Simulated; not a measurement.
# Rh2N: one candidate structure

Aim: relax Rh2N from this start, AlB2 type (P6/mmm, No. 191), and see where it ends.

Program: an electronic-structure code. Level of theory: DFT PBE, scalar-relativistic, plane waves, PAW. These are calculated values, not measurements.

## (1) The system as given

The structure is hexagonal, space group P6/mmm (No. 191). The conventional cell has a = 3.201 Å, b = 3.201 Å, c = 3.457 Å, α = 90.00°, β = 90.00°, γ = 120.00°. Around Rh (site symmetry -6m2) lie 3 Rh at 1.85 Å and 6 N at 2.53 Å. Around N (site symmetry 6/mmm) lie 12 Rh at 2.53 Å.

Coordinates:

```cif
data_structure
_symmetry_space_group_name_H-M 'P6/mmm'
_symmetry_Int_Tables_number 191
_cell_length_a 3.2013
_cell_length_b 3.2013
_cell_length_c 3.4565
_cell_angle_alpha 90.000
_cell_angle_beta 90.000
_cell_angle_gamma 120.000
_cell_volume 30.68
loop_
_atom_site_label
_atom_site_type_symbol
_atom_site_symmetry_multiplicity
_atom_site_Wyckoff_symbol
_atom_site_fract_x
_atom_site_fract_y
_atom_site_fract_z
_atom_site_occupancy
Rh1 Rh 2 d 0.33333 0.66667 0.50000 1
N1 N 1 a 0.00000 0.00000 0.00000 1
```

## (2) A first look at the start

The input, input.yaml:

```yaml
crystal:
  lattice:
    - [3.2012595877, 0.0, 0.0]
    - [-1.6006297938, 2.772372127, 0.0]
    - [0.0, 0.0, 3.4565095216]
  atoms:
    - { symbol: Rh, position: [0.3333333333, 0.6666666667, 0.5], spin: 1.0 }
    - { symbol: Rh, position: [0.6666666667, 0.3333333333, 0.5], spin: 1.0 }
    - { symbol: "N", position: [0.0, 0.0, 0.0] }
basis:
  ecutwfc: 420
kpoints:
  mp_grid: { grid: [6, 6, 6] }
hamiltonian:
  xc: pbe
scf:
  occupations: { method: gaussian, width: 0.1 }
  lower_state_search: "off"
output:
  forces: true
  stress: true
  eigenvalues: true
  populations: true
magnetization:
  spin_polarized: true
```

Command:

```sh
> dft run input.yaml --threads 1 --pin off --max-ram 2560MiB --backend cpu --events-out ev --progress --plain --runs-dir out
```

What it wrote, shortened:

```text
[...]
SCF converged after 18 iterations
Magnetization: 0.0000 μB (19.5000 up, 19.5000 down)
Absolute magnetization: 0.0000 μB (∫|ρ↑−ρ↓|, with the PAW one-centre terms)
Spin contamination: 0.0000 ħ² per cell (⟨S²⟩ above its minimum at these occupations)
Per-site moments (μB) at R_I (Å): [(1.158041982904438e-9, 0.762402334932796), (1.1580419389856133e-9, 0.762402334932796), (-5.169647057500467e-8, 1.0437868489259143)]
Free energy (F): -13170.152642 eV
[...]
E sigma→0 (E₀):  -13170.146015 eV
Entropy (-TS):   -0.013254 eV (-4.418 meV/atom)
Fermi energy:    23.430535 eV
[...]
--- Forces (eV/Å), atoms counted from 1 ---
  atom   1  Rh     0.00000000     0.00000000     0.00000000
  atom   2  Rh    -0.00000000     0.00000000     0.00000000
  atom   3  N      0.00000000    -0.00000000     0.00000000
[...]
--- Stress (GPa, compression-positive) ---
      373.098930       0.000000       0.000000
        0.000000     373.098930       0.000000
        0.000000       0.000000      -1.280620
  P = ⅓ Tr σ = 248.3057 GPa (2483.057 kbar)
--- Band table (eV; the first three rows and the last of 56) ---
  k-point 0 ↑: bands = ["-59.2545", "-56.2575", "-29.2422", "-29.2422", "-25.9271", "-23.9934", "-23.7247", "-23.7247", "8.0816", "14.5037", "15.8002", "15.8002", "17.5078", "17.5078", "18.9500", "18.9500", "20.1695", "22.2660", "22.2660", "23.0827", "23.1629", "23.4694", "23.4694", [...]
--- Löwdin populations: 3 sites ---
  site symbol       q [e]    m [muB]
     0     Rh     16.3634     0.0000
     1     Rh     16.3634     0.0000
     2      N      6.0320    -0.0000
  spilling = 0.006185 (of n_electrons = 39.000000)
```

Wall time 5.5 s (1 thread of Arm Neoverse V1, shared host); peak memory 0.29 GiB.

By site:

```
atom  Löwdin electrons
 Rh1             16.36
 Rh2             16.36
  N3              6.03
```

The Löwdin counts miss 0.24 of the 39 electrons, which the atomic orbitals do not span, so they are no charges.

From the probe: pressure 248.3 GPa, largest force 0.00 eV/Å, gap on this mesh none (metal). With stress or forces this large, a rough relaxation on a coarse mesh goes ahead of the careful one.

## (3) A loose first relaxation

The input, input.yaml:

```yaml
crystal:
  lattice:
    - [3.2012595877, 0.0, 0.0]
    - [-1.6006297938, 2.772372127, 0.0]
    - [0.0, 0.0, 3.4565095216]
  atoms:
    - { symbol: Rh, position: [0.3333333333, 0.6666666667, 0.5] }
    - { symbol: Rh, position: [0.6666666667, 0.3333333333, 0.5] }
    - { symbol: "N", position: [0.0, 0.0, 0.0] }
basis:
  ecutwfc: 420
kpoints:
  mp_grid: { grid: [6, 6, 6] }
hamiltonian:
  xc: pbe
scf:
  occupations: { method: gaussian, width: 0.1 }
  lower_state_search: "off"
output:
  forces: true
  stress: true
  eigenvalues: true
relax:
  adjacent_minimum: "off"
  f_tol: 0.04
  max_steps: 70
  cell: { stress_tol: 0.4 }
```

Command:

```sh
> dft run input.yaml --threads 1 --pin off --max-ram 2560MiB --backend cpu --events-out ev --progress --plain --runs-dir out
```

What it wrote:

```text
Warning: RAYON_NUM_THREADS=1 ignored (pool sized by the plan → 1); use --threads N
Engine: dft, aarch64-unknown-linux-gnu
Pseudopotentials: kind: paw
Pseudopotential: Rh, paw, valence charge 17, recommended cutoff 420 eV (normal), Rh.paw
Pseudopotential: N, paw, valence charge 5, recommended cutoff 420 eV (normal), N.paw
Functional definition: PBE
  parameter kappa = 0.804
  parameter beta = 0.06672455060314922
  exchange = pbe_x(kappa = kappa, mu = beta*pi^2/3)
  correlation = pbe_c(beta = beta)
Crystal: 3 atoms, lattice volume = 30.677 Å³
Basis set: ecut = 420 eV, 575 PW (Γ), exchange–correlation on 48×48×48 points (8 copies of the dense FFT grid, shifted against one another)
Bands: 24, of which v1, the nominal top of the filled ones, is band 20 counted from 1 (19 counted from 0)
Symmetry: 24 space group operations
Space group: P6/mmm (ITA 191), of the structure as read, at distance tolerance 3.1e-5 Å
k-points: 28 of 216
Non-local potential: Rh, projectors of the file, l = 0: 3, l = 1: 2, l = 2: 2, l = 3: 1
Non-local potential: N, projectors of the file, l = 0: 2, l = 1: 2, l = 2: 1
PAW form: soft (Blöchl's): semilocal exchange-correlation on the pseudo side does not see the compensation charge
PAW one-centre angular grid: Rh, 590 points (default); XC on 64 Gauss nodes
PAW one-centre angular grid: N, 110 points (default); XC on 64 Gauss nodes
Initial density: superposition of atomic densities (neutral atoms: chi_scale 0, normalization atom), corrected by the library's trained network
Initial wavefunctions: pseudopotential atomic-orbital guess
Functional: x = pbe(κ = 0.804, μ = 0.2195149727645171), c = pbe(β = 0.06672455060314922)
SCF iter   1: F=—  HF=-13170.222067 eV  |F-HF|=—  |Δ(HF+E_count)|=         —  Δρ=5.16e-2  dr2=2.00e-1  ethr=1.77e-3  ⟨swp⟩=5.6  Hψ=2984  notcnv=0
preconditioner: auto → none  [metal: Δε(μ)=0.007 eV  Ē_g=9.805 eV  σ=0.100 eV  W_gap=0.04  n_scr=8 (ndim 8)  ℏωp=32.2 eV  f_vac=0.000  D(μ)=2.57/eV (n_scr^D=22)  sad-step TF]
SCF iter   2: F=—  HF=-13170.177251 eV  |F-HF|=—  |Δ(HF+E_count)|=   4.48e-2  Δρ=2.72e-2  dr2=6.68e-2  ethr=5.13e-4  ⟨swp⟩=1.0  Hψ=896  notcnv=0  defer=1
SCF iter   3: F=—  HF=-13170.152623 eV  |F-HF|=—  |Δ(HF+E_count)|=   2.46e-2  Δρ=2.26e-3  dr2=8.44e-4  ethr=1.71e-4  ⟨swp⟩=2.4  Hψ=981  notcnv=0  defer=1
SCF iter   4: F=—  HF=-13170.152673 eV  |F-HF|=—  |Δ(HF+E_count)|=   4.96e-5  Δρ=4.84e-4  dr2=5.30e-5  ethr=2.16e-6  ⟨swp⟩=2.3  Hψ=1045  notcnv=0  defer=1
SCF iter   5: F=—  HF=-13170.152642 eV  |F-HF|=—  |Δ(HF+E_count)|=   3.10e-5  Δρ=8.74e-5  dr2=1.43e-6  ethr=1.36e-7  ⟨swp⟩=2.2  Hψ=1066  notcnv=0  defer=1
SCF iter   6: F=-13170.152642 eV  HF=-13170.152642 eV  |F-HF|=1.74e-8  |Δ(HF+E_count)|=   1.35e-7  Δρ=1.48e-5  dr2=1.83e-8  ethr=2.56e-10  ⟨swp⟩=7.2  Hψ=3132  notcnv=0
SCF 1 converged in 6 iterations: F = -13170.152642 eV  dr2 = 1.83e-8
relax step   1: F+E_penalty+E_count = -13170.15264188 eV  Δ(F+E_penalty+E_count) = +0.000e0 eV  max|allowed force component| = 3.207e-16 eV/Å  Δτ_max = 0.0000 Å  P = +248.306 GPa  Ω = 30.677 Å³  (6 SCF iters, dr2 threshold 1.00e-7 eV, accepted)
Crystal: 3 atoms, lattice volume = 33.724 Å³
Basis set: ecut = 420 eV, 647 PW (Γ), exchange–correlation on 48×48×48 points (8 copies of the dense FFT grid, shifted against one another)
Initial density: handed on by an earlier stage of this run
Initial wavefunctions: those handed on with the density
iter 1 solved again at ethr=7.69e-4 eV; its pass at ethr=3.10e-3 eV (dr2=3.00e-1 eV) is discarded
SCF iter   1: F=—  HF=-13175.864875 eV  |F-HF|=—  |Δ(HF+E_count)|=         —  Δρ=2.73e-2  dr2=3.02e-1  ethr=7.69e-4  ⟨swp⟩=1.0  Hψ=3921  notcnv=0
preconditioner: auto → none  [metal: Δε(μ)=0.051 eV  Ē_g=8.739 eV  σ=0.100 eV  W_gap=0.28  n_scr=8 (ndim 8)  ℏωp=30.7 eV  f_vac=0.000  D(μ)=3.34/eV (n_scr^D=52)]
SCF iter   2: F=—  HF=-13175.825574 eV  |F-HF|=—  |Δ(HF+E_count)|=   3.93e-2  Δρ=1.12e-2  dr2=6.80e-2  ethr=7.69e-4  ⟨swp⟩=2.1  Hψ=822  notcnv=0
SCF iter   3: F=—  HF=-13175.819219 eV  |F-HF|=—  |Δ(HF+E_count)|=   6.35e-3  Δρ=2.23e-3  dr2=9.83e-4  ethr=1.74e-4  ⟨swp⟩=1.4  Hψ=689  notcnv=0
SCF iter   4: F=—  HF=-13175.819125 eV  |F-HF|=—  |Δ(HF+E_count)|=   9.47e-5  Δρ=5.48e-4  dr2=4.76e-5  ethr=2.52e-6  ⟨swp⟩=2.1  Hψ=1190  notcnv=0
SCF iter   5: F=—  HF=-13175.819111 eV  |F-HF|=—  |Δ(HF+E_count)|=   1.35e-5  Δρ=1.92e-4  dr2=2.60e-6  ethr=1.22e-7  ⟨swp⟩=2.4  Hψ=1174  notcnv=0
SCF iter   6: F=-13175.819116 eV  HF=-13175.819116 eV  |F-HF|=3.14e-8  |Δ(HF+E_count)|=   4.83e-6  Δρ=1.78e-5  dr2=5.10e-8  ethr=7.69e-10  ⟨swp⟩=6.5  Hψ=3024  notcnv=0
SCF 2 converged in 6 iterations: F = -13175.819116 eV  dr2 = 5.10e-8
relax step   2: F+E_penalty+E_count = -13175.81911596 eV  Δ(F+E_penalty+E_count) = -5.666e0 eV  max|allowed force component| = 8.018e-16 eV/Å  Δτ_max = 0.0000 Å  P = +147.483 GPa  Ω = 33.724 Å³  energy of the carried Pulay correction = -1.214e-2 eV  (6 SCF iters, dr2 threshold 3.00e-7 eV, accepted)
Crystal: 3 atoms, lattice volume = 36.633 Å³
Basis set: ecut = 420 eV, 713 PW (Γ), exchange–correlation on 48×48×48 points (8 copies of the dense FFT grid, shifted against one another)
iter 1 solved again at ethr=6.02e-4 eV; its pass at ethr=3.10e-3 eV (dr2=2.35e-1 eV) is discarded
SCF iter   1: F=—  HF=-13179.432702 eV  |F-HF|=—  |Δ(HF+E_count)|=         —  Δρ=2.24e-2  dr2=2.37e-1  ethr=6.02e-4  ⟨swp⟩=1.0  Hψ=3859  notcnv=0
preconditioner: auto → none  [metal: Δε(μ)=0.025 eV  Ē_g=7.791 eV  σ=0.100 eV  W_gap=0.14  n_scr=8 (ndim 8)  ℏωp=29.4 eV  f_vac=0.000  D(μ)=4.68/eV (n_scr^D=70)]
SCF iter   2: F=—  HF=-13179.408585 eV  |F-HF|=—  |Δ(HF+E_count)|=   2.41e-2  Δρ=1.07e-2  dr2=6.74e-2  ethr=6.02e-4  ⟨swp⟩=2.0  Hψ=760  notcnv=0
SCF iter   3: F=—  HF=-13179.402991 eV  |F-HF|=—  |Δ(HF+E_count)|=   5.59e-3  Δρ=1.84e-3  dr2=8.15e-4  ethr=1.73e-4  ⟨swp⟩=1.3  Hψ=682  notcnv=0
SCF iter   4: F=—  HF=-13179.402888 eV  |F-HF|=—  |Δ(HF+E_count)|=   1.03e-4  Δρ=4.58e-4  dr2=1.78e-5  ethr=2.09e-6  ⟨swp⟩=2.0  Hψ=1186  notcnv=0
SCF iter   5: F=—  HF=-13179.402883 eV  |F-HF|=—  |Δ(HF+E_count)|=   4.50e-6  Δρ=7.08e-5  dr2=1.32e-6  ethr=4.55e-8  ⟨swp⟩=2.0  Hψ=990  notcnv=0
SCF iter   6: F=-13179.402884 eV  HF=-13179.402884 eV  |F-HF|=9.75e-9  |Δ(HF+E_count)|=   7.38e-7  Δρ=7.94e-6  dr2=1.71e-8  ethr=7.69e-10  ⟨swp⟩=5.2  Hψ=2654  notcnv=0
SCF 3 converged in 6 iterations: F = -13179.402884 eV  dr2 = 1.71e-8
relax step   3: F+E_penalty+E_count = -13179.40288375 eV  Δ(F+E_penalty+E_count) = -3.584e0 eV  max|allowed force component| = 2.961e-16 eV/Å  Δτ_max = 0.0000 Å  P = +81.159 GPa  Ω = 36.633 Å³  energy of the carried Pulay correction = -2.307e-2 eV  (6 SCF iters, dr2 threshold 3.00e-7 eV, accepted)
[... from here on, the SCF cycles and remarks between the steps are left out ...]
relax step   4: F+E_penalty+E_count = -13181.53688956 eV  Δ(F+E_penalty+E_count) = -2.134e0 eV  max|allowed force component| = 1.974e-16 eV/Å  Δτ_max = 0.0000 Å  P = +38.226 GPa  Ω = 38.852 Å³  energy of the carried Pulay correction = -3.157e-2 eV  (6 SCF iters, dr2 threshold 3.00e-7 eV, accepted)
relax step   5: F+E_penalty+E_count = -13182.62084186 eV  Δ(F+E_penalty+E_count) = -1.084e0 eV  max|allowed force component| = 1.234e-16 eV/Å  Δτ_max = 0.0000 Å  P = +13.519 GPa  Ω = 39.589 Å³  energy of the carried Pulay correction = -3.556e-2 eV  (6 SCF iters, dr2 threshold 3.00e-7 eV, accepted)
relax step   6: F+E_penalty+E_count = -13183.15420867 eV  Δ(F+E_penalty+E_count) = -5.334e-1 eV  max|allowed force component| = 3.701e-17 eV/Å  Δτ_max = 0.0000 Å  P = +3.036 GPa  Ω = 38.988 Å³  energy of the carried Pulay correction = -3.518e-2 eV  (6 SCF iters, dr2 threshold 3.00e-7 eV, accepted)
relax step   7: F+E_penalty+E_count = -13183.46041973 eV  Δ(F+E_penalty+E_count) = -3.062e-1 eV  max|allowed force component| = 4.163e-17 eV/Å  Δτ_max = 0.0000 Å  P = -0.050 GPa  Ω = 37.735 Å³  energy of the carried Pulay correction = -3.252e-2 eV  (6 SCF iters, dr2 threshold 3.00e-7 eV, accepted)
relax step   8: F+E_penalty+E_count = -13183.54161204 eV  Δ(F+E_penalty+E_count) = -8.119e-2 eV  max|allowed force component| = 4.626e-17 eV/Å  Δτ_max = 0.0000 Å  P = -2.500 GPa  Ω = 37.044 Å³  energy of the carried Pulay correction = -3.114e-2 eV  (6 SCF iters, dr2 threshold 3.00e-7 eV, accepted)
relax step   9: F+E_penalty+E_count = -13183.54552452 eV  Δ(F+E_penalty+E_count) = -3.912e-3 eV  max|allowed force component| = 1.388e-17 eV/Å  Δτ_max = 0.0000 Å  P = +1.832 GPa  Ω = 36.484 Å³  energy of the carried Pulay correction = -2.939e-2 eV  (6 SCF iters, dr2 threshold 3.00e-7 eV, accepted)
relax step  10: F+E_penalty+E_count = -13183.54595770 eV  Δ(F+E_penalty+E_count) = -4.332e-4 eV  max|allowed force component| = 4.202e-17 eV/Å  Δτ_max = 0.0000 Å  P = +0.046 GPa  Ω = 36.671 Å³  energy of the carried Pulay correction = -3.000e-2 eV  (6 SCF iters, dr2 threshold 3.00e-7 eV, accepted)
relax step  11: F+E_penalty+E_count = -13184.07502076 eV  Δ(F+E_penalty+E_count) = -5.291e-1 eV  max|allowed force component| = 3.373e-17 eV/Å  Δτ_max = 0.0000 Å  P = +16.725 GPa  Ω = 36.671 Å³  stress off target by 2.45e1 GPa  SCF on the basis re-selected at this cell (its energy is not comparable with the rows above)  (7 SCF iters)
relax step  12: F+E_penalty+E_count = -13184.24225084 eV  Δ(F+E_penalty+E_count) = -1.672e-1 eV  max|allowed force component| = 9.059e-18 eV/Å  Δτ_max = 0.0000 Å  P = +5.446 GPa  Ω = 38.112 Å³  energy of the carried Pulay correction = -3.572e-3 eV  (6 SCF iters, dr2 threshold 3.00e-7 eV, accepted)
relax step  13: F+E_penalty+E_count = -13184.25057221 eV  Δ(F+E_penalty+E_count) = -8.321e-3 eV  max|allowed force component| = 1.542e-17 eV/Å  Δτ_max = 0.0000 Å  P = -3.604 GPa  Ω = 39.722 Å³  energy of the carried Pulay correction = -8.990e-3 eV  (6 SCF iters, dr2 threshold 3.00e-7 eV, accepted)
relax step  14: F+E_penalty+E_count = -13184.26357472 eV  Δ(F+E_penalty+E_count) = -1.300e-2 eV  max|allowed force component| = 2.043e-17 eV/Å  Δτ_max = 0.0000 Å  P = -0.189 GPa  Ω = 39.039 Å³  energy of the carried Pulay correction = -6.483e-3 eV  (6 SCF iters, dr2 threshold 3.00e-7 eV, accepted)
Basis set: ecut = 420 eV, 765 PW (Γ), exchange–correlation on 60×60×36 points (8 copies of the dense FFT grid, shifted against one another)
iter 1 solved again at ethr=2.53e-7 eV; its pass at ethr=3.10e-3 eV (dr2=9.86e-5 eV) is discarded
SCF iter   1: F=—  HF=-13184.269417 eV  |F-HF|=—  |Δ(HF+E_count)|=         —  Δρ=9.82e-4  dr2=3.85e-5  ethr=2.53e-7  ⟨swp⟩=3.0  Hψ=4250  notcnv=0
preconditioner: auto → none  [metal: Δε(μ)=0.080 eV  Ē_g=6.254 eV  σ=0.100 eV  W_gap=0.42  n_scr=8 (ndim 8)  ℏωp=28.5 eV  f_vac=0.000  D(μ)=5.73/eV (n_scr^D=82)]
SCF iter   2: F=—  HF=-13184.270072 eV  |F-HF|=—  |Δ(HF+E_count)|=   6.55e-4  Δρ=4.80e-4  dr2=6.44e-6  ethr=9.87e-8  ⟨swp⟩=1.0  Hψ=672  notcnv=0
SCF iter   3: F=—  HF=-13184.270308 eV  |F-HF|=—  |Δ(HF+E_count)|=   2.36e-4  Δρ=5.39e-5  dr2=2.32e-7  ethr=1.65e-8  ⟨swp⟩=2.0  Hψ=929  notcnv=0
SCF iter   4: F=—  HF=-13184.270307 eV  |F-HF|=—  |Δ(HF+E_count)|=   8.96e-7  Δρ=9.96e-6  dr2=7.84e-9  ethr=5.96e-10  ⟨swp⟩=2.1  Hψ=1174  notcnv=0
iter 5 did not close the SCF: its close was put off for the readings that it lacked (scf_convergence_deferred on its scf_iter line)
SCF iter   5: F=-13184.270307 eV  HF=-13184.270307 eV  |F-HF|=2.15e-10  |Δ(HF+E_count)|=   4.88e-8  Δρ=1.27e-6  dr2=2.48e-10  ethr=2.01e-11  ⟨swp⟩=2.4  Hψ=1013  notcnv=0
SCF iter   6: F=-13184.270307 eV  HF=-13184.270307 eV  |F-HF|=0.00e0  |Δ(HF+E_count)|=  2.73e-10  Δρ=4.53e-7  dr2=7.03e-11  ethr=1.00e-12  ⟨swp⟩=1.6  Hψ=2146  notcnv=0
SCF 15 converged in 6 iterations: F = -13184.270307 eV  dr2 = 7.03e-11
relax step  15: F+E_penalty+E_count = -13184.27030730 eV  Δ(F+E_penalty+E_count) = -6.733e-3 eV  max|allowed force component| = 2.274e-17 eV/Å  Δτ_max = 0.0000 Å  P = -0.255 GPa  Ω = 39.039 Å³  stress off target by 3.34e-1 GPa  SCF on the basis re-selected at this cell (its energy is not comparable with the rows above)  (6 SCF iters)
basis re-selected at this cell: Δ(F+E_penalty+E_count) = -6.733e-3 eV, ΔP = -0.067 GPa vs the last step (what re-selecting the basis moved, of the pressure what is left beyond the Pulay correction that the steps carried, after the strain that the cell walked since its last selection, with what the two solves' SCF thresholds leave and, on support functions, any second-order correction that the steps lacked; it is no measure of the basis error at this ecutwfc). The dense FFT grid was sized anew with the basis: this SCF ran on 30×30×18 points, the steps before it on 27×27×18, so part of this shift can come from that change (see relax.cell in the input reference). This SCF's stress stands 3.34e-1 GPa from its target on what of the cell is left free (relax.cell.stress_tol is 4.00e-1 GPa) and its largest allowed force component is 2.27e-17 eV/Å (relax.f_tol is 4.00e-2 eV/Å): within both
SCF converged after 6 iterations
Free energy (F): -13184.270307 eV
Harris-Foulkes:  -13184.270307 eV  (|F-HF|=0.00e0)
Internal energy: -13184.241621 eV  (E = F + TS)
E sigma→0 (E₀):  -13184.255964 eV
Entropy (-TS):   -0.028686 eV (-9.562 meV/atom)
Fermi energy:    16.852537 eV
--- Per-component energies (eV) ---
  E_band       = -306.633392
  E_kinetic    = 1266.409237
  E_local      = -3979.344391  (includes V_loc(G=0)·N_el)
  E_nonlocal   = 761.895429
  E_hartree    = 1417.048397
  E_xc         = -499.237725
  E_vxc        = -627.218493  (∫ρ·V_xc dr)
  E_paw        = -7301.382059  (= ΣΔE_a)
  E_vpaw       = -562.474168  (= ΣTr[D̂ρ^β])
  E_aug_tail   = 0.001719  (compensation charges beyond the density's cutoff)
  E_ewald      = -4849.632229
  E_smearing   = -0.028686  (= −TS)
  E_closure    = 0.000000  (closes the sum)
  Σ components = -13184.270307   (vs F -13184.270307, Δ=0.00e0)
--- Forces (eV/Å), atoms counted from 1 ---
  atom   1  Rh    -0.00000000     0.00000000     0.00000000
  atom   2  Rh     0.00000000    -0.00000000     0.00000000
  atom   3  N      0.00000000    -0.00000000     0.00000000
  max |Σ_I F_I| component: 4.63e-18 eV/Å
--- Stress (GPa, compression-positive) ---
       -0.334425      -0.000000       0.000000
       -0.000000      -0.334425      -0.000000
        0.000000      -0.000000      -0.097323
  P = ⅓ Tr σ = -0.2554 GPa (-2.554 kbar)
--- Band table (eV; the first three rows and the last of 28) ---
  k-point 0: bands = ["-62.0351", "-61.7890", "-30.3426", "-30.3426", "-29.5276", "-29.5276", "-29.4771", "-29.2941", "2.5903", "11.6782", "12.0000", "12.0000", "13.6097", "13.7047", "13.7047", "14.3113", "15.0467", "15.0467", "16.9756", "16.9756", "17.4904", "17.7995", "17.7995", "23.5061"]
  k-point 1: bands = ["-62.0238", "-61.7785", "-30.3300", "-30.3300", "-29.5941", "-29.5183", "-29.5183", "-29.3994", "2.9308", "12.2167", "12.2594", "12.2594", "13.5616", "13.5616", "14.2842", "14.4244", "14.4244", "14.5886", "16.2627", "16.2627", "17.0854", "17.9795", "17.9795", "24.9357"]
  k-point 2: bands = ["-62.0010", "-61.7573", "-30.3048", "-30.3048", "-29.8236", "-29.6063", "-29.4996", "-29.4996", "3.7479", "11.6144", "12.6869", "12.6869", "12.9232", "12.9232", "14.1665", "14.1665", "15.1667", "15.1667", "15.6068", "16.9859", "17.4740", "17.9062", "17.9062", "26.8634"]
  k-point 27: bands = ["-61.8691", "-61.8691", "-30.3871", "-29.8933", "-29.8933", "-29.8224", "-29.8224", "-29.3883", "4.1622", "11.0025", "11.9698", "11.9698", "12.4514", "13.4412", "13.4412", "14.4635", "16.0168", "17.0870", "17.0870", "17.1143", "17.1143", "18.1974", "23.2219", "23.2219"]
--- Relaxed structure (13 steps of the walk, 13 accepted, 2 SCFs on fresh bases) ---
  F+E_penalty+E_count = -13184.27030730 eV   max|allowed force component| = 2.274e-17 eV/Å   (the final SCF, on the basis selected at the relaxed cell)
  cell:  # Å, volume = 39.0387 Å³
    - [4.123279211925153, -3.718182164342267e-11, -3.2004522493304944e-34]
    - [-2.061639605930376, 3.5708645444420535, -9.582412152449726e-35]
    - [-2.0379402473948826e-34, -1.0632731725538516e-34, 2.6514246481297836]
  atoms:
    - { symbol: Rh, position: [0.3333333333333333, 0.6666666666666665, 0.5] }
    - { symbol: Rh, position: [0.6666666666666665, 0.33333333333333326, 0.5] }
    - { symbol: N, position: [-1.8356362273378755e-34, -3.733940819184492e-34, 4.118046071574423e-84] }
```

Run time: 22 s. Hardware: 1 thread of Arm Neoverse V1, shared host; peak memory 0.31 GiB.

Step by step:

| step | E - E(step 1) (eV/cell) | largest force component (eV/Å) | pressure (GPa) | volume (Å³) |
| --- | --- | --- | --- | --- |
| 1 | 0.0000 | 0.0000 | 248.31 | 30.68 |
| 2 | -5.6665 | 0.0000 | 147.48 | 33.72 |
| 3 | -9.2502 | 0.0000 | 81.16 | 36.63 |
| 4 | -11.3842 | 0.0000 | 38.23 | 38.85 |
| 5 | -12.4682 | 0.0000 | 13.52 | 39.59 |
| 6 | -13.0016 | 0.0000 | 3.04 | 38.99 |
| 7 | -13.3078 | 0.0000 | -0.05 | 37.73 |
| 8 | -13.3890 | 0.0000 | -2.50 | 37.04 |
| 9 | -13.3929 | 0.0000 | 1.83 | 36.48 |
| 10 | -13.3933 | 0.0000 | 0.05 | 36.67 |
| 11 | -13.9224 | 0.0000 | 16.72 | 36.67 |
| 12 | -14.0896 | 0.0000 | 5.45 | 38.11 |
| 13 | -14.0979 | 0.0000 | -3.60 | 39.72 |
| 14 | -14.1109 | 0.0000 | -0.19 | 39.04 |
| 15 | -14.1177 | 0.0000 | -0.26 | 39.04 |

Step 1 is the start. Steps 11, 15 each repeat the geometry before them on a plane-wave basis chosen anew, so the energy can jump there without any move.

|  | before | after | change |
| --- | --- | --- | --- |
| a (Å) | 3.201 | 4.123 | +28.8 % |
| b (Å) | 3.201 | 4.123 | +28.8 % |
| c (Å) | 3.457 | 2.651 | -23.3 % |
| volume (Å³/atom) | 10.23 | 13.01 | +27.3 % |
| shortest distance (Å) | 1.848 | 2.381 | +28.8 % |
| space group (0.01 Å) | P6/mmm | P6/mmm | same |

The run keeps the 24 symmetry operations of the start, so it could not have lowered the symmetry.

(Continued in part 2 of 2.)
